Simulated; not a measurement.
# TiAu: the cost of one run

Program: an electronic-structure code. Level of theory: DFT PBE, scalar-relativistic, plane waves, PAW. These are calculated values, not measurements.

1 further run of the same task is left out (it didn't finish).

### Step 1. The system as given

Symmetry: Pmma, No. 51, orthorhombic system. Conventional cell: a = 4.608 Å, b = 2.973 Å, c = 4.925 Å, α = 90.00°, β = 90.00°, γ = 90.00°. Around Ti (site symmetry mm2) lie 8 Au at 2.82 to 2.90 Å and 4 Ti at 2.94 to 2.97 Å. Au (site symmetry mm2) has 8 Ti at 2.82 to 2.90 Å and 4 Au at 2.90 to 2.97 Å as nearest neighbours.

Coordinates:

```cif
data_structure
_symmetry_space_group_name_H-M 'Pmma'
_symmetry_Int_Tables_number 51
_cell_length_a 4.6077
_cell_length_b 2.9735
_cell_length_c 4.9250
_cell_angle_alpha 90.000
_cell_angle_beta 90.000
_cell_angle_gamma 90.000
_cell_volume 67.48
loop_
_atom_site_label
_atom_site_type_symbol
_atom_site_symmetry_multiplicity
_atom_site_Wyckoff_symbol
_atom_site_fract_x
_atom_site_fract_y
_atom_site_fract_z
_atom_site_occupancy
Ti1 Ti 2 e 0.25000 0.00000 0.81420 1
Au1 Au 2 f 0.25000 0.50000 0.32038 1
```

At PBE, an earlier run found 2.12 GPa for this cell of 16.869 Å³/atom (10×14×8 mesh).

### Step 2. Ferromagnetic, larger cell

File input.yaml:

```yaml
crystal:
  lattice:
    - [-4.60765808, 0.0, 0.0]
    - [0.0, 0.0, -4.9249833447]
    - [0.0, -5.9469790187, 0.0]
  atoms:
    - { symbol: Ti, position: [-0.25, -0.8142024327, 0.0], spin: 1.0 }
    - { symbol: Ti, position: [-0.75, -0.1857975673, 0.0], spin: 1.0 }
    - { symbol: Au, position: [-0.25, -0.320384681, -0.25] }
    - { symbol: Au, position: [-0.75, -0.679615319, -0.25] }
    - { symbol: Ti, position: [-0.25, -0.8142024327, 0.5], spin: 1.0 }
    - { symbol: Ti, position: [-0.75, -0.1857975673, 0.5], spin: 1.0 }
    - { symbol: Au, position: [-0.25, -0.320384681, 0.25] }
    - { symbol: Au, position: [-0.75, -0.679615319, 0.25] }
basis:
  ecutwfc: 420
  ecutrho_ratio: 4
kpoints:
  mp_grid: { grid: [8, 6, 6] }
hamiltonian:
  xc: pbe
scf:
  occupations: { method: gaussian, width: 0.05 }
  lower_state_search: "off"
output:
  forces: true
  stress: true
  eigenvalues: true
  populations: true
magnetization:
  spin_polarized: true
```

Command:

```sh
$ dft run input.yaml --threads 4 --pin off --max-ram 10240MiB --backend cpu --events-out ev --progress --plain --runs-dir out
```

Q: Estimate wall time and peak memory on 4 threads of Arm Neoverse V1, shared host.

About 59 s, with a peak of 1.3 GiB.
